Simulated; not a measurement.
# AlO2: one candidate of a structure search, part 2 of 2

Aim: relax a trial structure of AlO2 and see where it ends.

DFT PBE, scalar-relativistic, plane waves, PAW.

### 5 Full relaxation

The end of the coarse run is made exact in the group found at a tolerance of 0.06 Å and reduced to its primitive cell. The moments had died out, so spin is switched off.

Input file input.yaml:

```yaml
crystal:
  lattice:
    - [0.0, 2.3594730387, 2.3594730387]
    - [2.3594730387, 0.0, 2.3594730387]
    - [2.3594730387, 2.3594730387, 0.0]
  atoms:
    - { symbol: Al, position: [0.0, 0.0, 0.0] }
    - { symbol: O, position: [0.25, 0.25, 0.25] }
    - { symbol: O, position: [0.75, 0.75, 0.75] }
basis:
  ecutwfc: 420
kpoints:
  mp_grid: { grid: [16, 16, 16] }
hamiltonian:
  xc: pbe
scf:
  occupations: { method: gaussian, width: 0.1 }
output:
  forces: true
  stress: true
  eigenvalues: true
relax:
  adjacent_minimum: "off"
  f_tol: 0.01
  max_steps: 80
  cell: { stress_tol: 0.05 }
```

Started as:

```sh
> dft run input.yaml --threads 1 --pin off --max-ram 2560MiB --backend cpu --events-out ev --progress --plain --runs-dir out
```

Output (excerpt; [...] marks lines left out):

```text
Warning: RAYON_NUM_THREADS=1 ignored (pool sized by the plan → 1); use --threads N
[...]
Pseudopotentials: kind: paw
Pseudopotential: Al, paw, valence charge 3, recommended cutoff 420 eV (normal), Al.paw
Pseudopotential: O, paw, valence charge 6, recommended cutoff 420 eV (normal), O.paw
Functional definition: PBE
[...]
Crystal: 3 atoms, lattice volume = 26.271 Å³
Basis set: ecut = 420 eV, 531 PW (Γ), exchange–correlation on 48×48×48 points (8 copies of the dense FFT grid, shifted against one another)
Bands: 12, of which v1, the nominal top of the filled ones, is band 8 counted from 1 (7 counted from 0)
Symmetry: 48 space group operations
Space group: Fm-3m (ITA 225), of the structure as read, at distance tolerance 3.0e-5 Å
k-points: 145 of 4096
[...]
SCF iter   1: F=—  HF=-1672.772378 eV  |F-HF|=—  |Δ(HF+E_count)|=         —  Δρ=2.14e-3  dr2=5.66e-4  ethr=1.77e-3  ⟨swp⟩=5.5  Hψ=9883  notcnv=0
[...]
--- Stress (GPa, compression-positive) ---
        0.043023      -0.000000      -0.000000
       -0.000000       0.043023      -0.000000
       -0.000000       0.000000       0.043023
  P = ⅓ Tr σ = 0.0430 GPa (0.430 kbar)
--- Band table (eV; the first three rows and the last of 145) ---
  k-point 0: bands = ["-12.3399", "-7.4134", "3.8636", "3.8636", "3.8636", "7.0945", "7.0945", "7.0945", "13.2679", "17.7461", "17.7461", "17.7461"]
[...]
--- Relaxed structure (2 steps of the walk, 2 accepted, 1 SCFs on fresh bases) ---
  F+E_penalty+E_count = -1672.77281008 eV   max|allowed force component| = 1.253e-17 eV/Å   (the final SCF, on the basis selected at the relaxed cell)
  cell:  # Å, volume = 26.2757 Å³
    - [2.2789847569005665e-35, 2.3596170019184424, 2.3596170019184424]
    - [2.3596170019184424, 2.547686016447795e-35, 2.3596170019184424]
    - [2.3596170019184424, 2.3596170019184424, -2.1794657718830744e-35]
  atoms:
    - { symbol: Al, position: [2.789931589229653e-36, -3.888190373561326e-36, -1.780242061698921e-36] }
    - { symbol: O, position: [0.25, 0.25, 0.25] }
    - { symbol: O, position: [0.75, 0.75, 0.75] }
```

Wall time 8.4 s (1 thread of Arm Neoverse V1, shared host); peak memory 0.32 GiB.

Relaxation path:

```csv
step,energy from step 1 (eV/cell),largest force component (eV/Å),pressure (GPa),volume (Å³)
1,0.0000,0.0000,0.08,26.27
2,0.0000,0.0000,0.04,26.28
3,0.0000,0.0000,0.04,26.28
```

Step 1 is the start. Step 3 repeats the geometry before it on a plane-wave basis chosen anew for that cell, so its energy need not be comparable with the rows above.

Lengths and angles in the start's conventional setting:

|  | before | after | change |
| --- | --- | --- | --- |
| a (Å) | 4.719 | 4.719 | 0.0 % |
| b (Å) | 4.719 | 4.719 | 0.0 % |
| c (Å) | 4.719 | 4.719 | 0.0 % |
| volume (Å³/atom) | 8.76 | 8.76 | 0.0 % |
| shortest distance (Å) | 2.043 | 2.043 | 0.0 % |
| space group (0.01 Å) | Fm-3m | Fm-3m | same |

Forces and stress were held to the start's 48 operations: a distortion of lower symmetry was not tested.

### 6 Results

What follows sums up all 2 parts. Changes of volume or cell count from the first structure of part 1.

| quantity | value |
| --- | --- |
| symmetry at the end (tolerance 0.05 Å) | space group Fm-3m (No. 225) |
| conventional cell | a = 4.719 Å, b = 4.719 Å, c = 4.719 Å, α = 90.00°, β = 90.00°, γ = 90.00° |
| volume | 8.76 Å³/atom |
| energy over the elements (uncorrected; H, N, O, F and Cl as molecules) | -1.78 eV/atom |
| gap on the mesh | none (metal) |

In words: The space group Fm-3m (No. 225) is kept, and the volume per atom shrinks by 14.8 % from the first guess. A negative formation energy is needed for stability but isn't enough; other structures and compounds were not set against it here. No finished test with a distortion of lower symmetry is shown, so the end may be a saddle point. Some metallic runs here have no spin polarisation while others do, so their energies compare only roughly. Other magnetic orders were not searched.
